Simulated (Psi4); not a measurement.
**wB97M-V/cc-pVDZ run of CH2BrF (bromofluoromethane)**

What is the energy change on altering one bond length of CH2BrF (bromofluoromethane) at wB97M-V/cc-pVDZ? 

The calculation is run with Psi4 1.11.

4 further runs of the same task are left out: 2 that didn't finish, 2 set aside as unsound or not needed.

**1. The molecule**

CH2BrF: 5 atoms, total charge 0, spin state singlet. SMILES: `FCBr`. The shape is that of a PBE0-D4/def2-TZVP optimisation.

Bond lengths: F1–C2 1.352 Å, C2–Br3 1.935 Å, C2–H4 1.088 Å, C2–H5 1.088 Å. Angles: F1–C2–Br3 110.7°, F1–C2–H4 109.8°, F1–C2–H5 109.8°, Br3–C2–H4 106.9°, Br3–C2–H5 106.9°, H4–C2–H5 112.8°.

**2. A single-point energy at wB97M-V/cc-pVDZ**

Input file ch2brf.inp:

```
memory 1600 MB

molecule geom {
  0 1
  F      1.29805288     2.21230237     0.30802536
  C      0.28345892    -0.12604473     0.14475302
  Br    -2.91943789    -0.02362158    -1.61609378
  H      1.52633179    -1.34850856    -0.94561895
  H     -0.09391939    -0.85321135     2.03069969
  units au
  symmetry c1
  no_reorient
  no_com
}

set globals {
  basis                cc-pVDZ
  puream               true
  e_convergence        1e-09
  d_convergence        1e-08
  scf_type             pk
  dft_radial_points    99
  dft_spherical_points 590
}

energy_value, wavefunction = energy("wb97m-v", return_wfn=True)
```

Started as:

```bash
$ psi4 ch2brf.inp ch2brf.out -n 1
```

ch2brf.out:

```text
[...]
  Running in c1 symmetry.
[...]
  Nuclear repulsion =  165.599950205117381
[...]
  Multiplicity = 1
[...]
  Nalpha       = 26
  Nbeta        = 26
[...]
    Number of basis functions: 65
[...]
   @RKS iter   1: -2712.95999246965175   -1.63393e+00   8.85246e-03 DIIS/ADIIS
[...]
   @RKS iter  11: -2713.07845099948509   -4.09273e-12   8.22548e-09 DIIS
[...]
    Orbital Energies [Eh]
    ---------------------
    Doubly Occupied:
       1A   -483.535044     2A    -62.841125     3A    -56.529312
       4A    -56.526387     5A    -56.526216     6A    -24.929904
       7A    -10.492901     8A     -8.908533     9A     -6.695249
      10A     -6.682836    11A     -6.682188    12A     -2.772191
      13A     -2.768728    14A     -2.768231    15A     -2.758534
      16A     -2.758528    17A     -1.363543    18A     -0.935118
      19A     -0.796336    20A     -0.635712    21A     -0.632005
      22A     -0.587337    23A     -0.482926    24A     -0.450758
      25A     -0.391705    26A     -0.381031
[...]
  @RKS Final Energy: -2713.07845099948509
   => Energetics <=
    Nuclear Repulsion Energy =            165.5999502051173806
    One-Electron Energy =               -4103.3028024689683662
    Two-Electron Energy =                1309.3833813083147106
    DFT Exchange-Correlation Energy =     -84.9745600918969615
    Empirical Dispersion Energy =           0.0000000000000000
    VV10 Nonlocal Energy =                  0.2155800479480459
    Total Energy =                      -2713.0784509994850850
[...]
 Multipole Moments:
 ------------------------------------------------------------------------------------
     Multipole            Electronic (a.u.)      Nuclear  (a.u.)        Total (a.u.)
 ------------------------------------------------------------------------------------
 L = 1.  Multiply by 2.5417464519 to convert [e a0] to [Debye]
 Dipole X            :         87.6888900          -87.3646843            0.3242057
 Dipole Y            :        -16.6740777           16.1259777           -0.5481000
 Dipole Z            :         52.1051676          -51.8374552            0.2677124
 Magnitude           :                                                    0.6907915
[...]
```

It took 41 s on 1 thread of AMD EPYC 9B45 (Zen 5), shared host; peak memory 1.1 GiB.

**3. The distorted shape, same level**

Input file ch2brf.json:

```json
{
  "schema_name": "qcschema_input",
  "schema_version": 1,
  "molecule": {
    "schema_name": "qcschema_molecule",
    "schema_version": 2,
    "symbols": ["F", "C", "Br", "H", "H"],
    "geometry": [0.67657298, 2.82357775, 0.85325103, -0.33802098, 0.48523065, 0.68997869, -3.54091779, 0.5876538, -1.07086811, 1.52633179, -1.34850856, -0.94561895, -0.71539929, -0.24193597, 2.57592536],
    "molecular_charge": 0,
    "molecular_multiplicity": 1,
    "fix_symmetry": "c1",
    "fix_com": true,
    "fix_orientation": true
  },
  "driver": "energy",
  "model": {
    "method": "wb97m-v",
    "basis": "cc-pVDZ"
  },
  "keywords": {
    "reference": "rks",
    "puream": true,
    "e_convergence": 1e-09,
    "d_convergence": 1e-08,
    "scf_type": "pk",
    "dft_radial_points": 99,
    "dft_spherical_points": 590
  }
}
```

Started as:

```bash
$ psi4 --qcschema ch2brf.json -n 1 --memory 1600MB
```

stdout:

```text
[...]
  Running in c1 symmetry.
[...]
  Nuclear repulsion =  163.117488813358705
[...]
  Multiplicity = 1
[...]
  Nalpha       = 26
  Nbeta        = 26
[...]
    Number of basis functions: 65
[...]
   @RKS iter   1: -2712.87177746806719   -1.75438e+00   9.11312e-03 ADIIS/DIIS
[...]
   @RKS iter  12: -2713.00451921049171   -8.64020e-12   3.34677e-09 DIIS
[...]
    Orbital Energies [Eh]
    ---------------------
    Doubly Occupied:
       1A   -483.542133     2A    -62.848080     3A    -56.536351
       4A    -56.533291     5A    -56.533172     6A    -24.945434
       7A    -10.528594     8A     -8.915370     9A     -6.702319
      10A     -6.689442    11A     -6.688990    12A     -2.779187
      13A     -2.775555    14A     -2.775208    15A     -2.765158
      16A     -2.765154    17A     -1.375067    18A     -0.934991
      19A     -0.783033    20A     -0.642049    21A     -0.596574
      22A     -0.595221    23A     -0.471279    24A     -0.437348
      25A     -0.395983    26A     -0.372831
[...]
  @RKS Final Energy: -2713.00451921049171
   => Energetics <=
    Nuclear Repulsion Energy =            163.1174888133587046
    One-Electron Energy =               -4098.0641038123621911
    Two-Electron Energy =                1306.5898552244971142
    DFT Exchange-Correlation Energy =     -84.8631616199464389
    Empirical Dispersion Energy =           0.0000000000000000
    VV10 Nonlocal Energy =                  0.2154021839603953
    Total Energy =                      -2713.0045192104921625
[...]
 Multipole Moments:
 ------------------------------------------------------------------------------------
     Multipole            Electronic (a.u.)      Nuclear  (a.u.)        Total (a.u.)
 ------------------------------------------------------------------------------------
 L = 1.  Multiply by 2.5417464519 to convert [e a0] to [Debye]
 Dipole X            :        119.2082382         -119.0601592            0.1480790
 Dipole Y            :        -47.7155707           47.3010221           -0.4145486
 Dipole Z            :         24.3417072          -24.0309460            0.3107612
 Magnitude           :                                                    0.5388417
[...]
```

The result, in JSON:

```text
{
 "driver": "energy",
 "model": {
  "method": "wb97m-v",
  "basis": "cc-pVDZ"
 },
 "success": true,
 "return_result": -2713.0045192104917,
 "properties": {
  "calcinfo_nbasis": 65,
  "calcinfo_nmo": 65,
  "calcinfo_nalpha": 26,
  "calcinfo_nbeta": 26,
  "calcinfo_natom": 5,
  "nuclear_repulsion_energy": 163.1174888133587,
  "return_energy": -2713.0045192104917,
  "scf_one_electron_energy": -4098.064103812362,
  "scf_two_electron_energy": 1306.5898552244971,
  "scf_vv10_energy": 0.2154021839603953,
  "scf_xc_energy": -84.86316161994644,
  "scf_dipole_moment": [0.14807898470333214, -0.41454856123650785, 0.3107611614176946],
  "scf_total_energy": -2713.0045192104917,
  "scf_iterations": 12
 }
}
```

It took 43 s on 1 thread of AMD EPYC 9B45 (Zen 5), shared host; peak memory 1.1 GiB.

**4. Summary of results**

At wB97M-V/cc-pVDZ:

```
                                                         quantity           value
                                        first shape: total energy  -2713.07845 Eh
                                       first shape: dipole moment          1.76 D
                                         first shape: HOMO energy       -10.37 eV
                                         first shape: LUMO energy         2.27 eV
                                       first shape: HOMO–LUMO gap        12.64 eV
                                    distorted shape: total energy  -2713.00452 Eh
                                   distorted shape: dipole moment          1.37 D
                                     distorted shape: HOMO energy       -10.15 eV
                                     distorted shape: LUMO energy         1.01 eV
                                   distorted shape: HOMO–LUMO gap        11.15 eV
energy change with the C2–H4 bond stretched from 1.088 to 1.632 Å        2.012 eV
```

In words: With the C2–H4 bond stretched from 1.088 to 1.632 Å the energy rises by 2.01 eV (46 kcal/mol). The first shape isn't relaxed at this level, so the change isn't measured from a minimum.
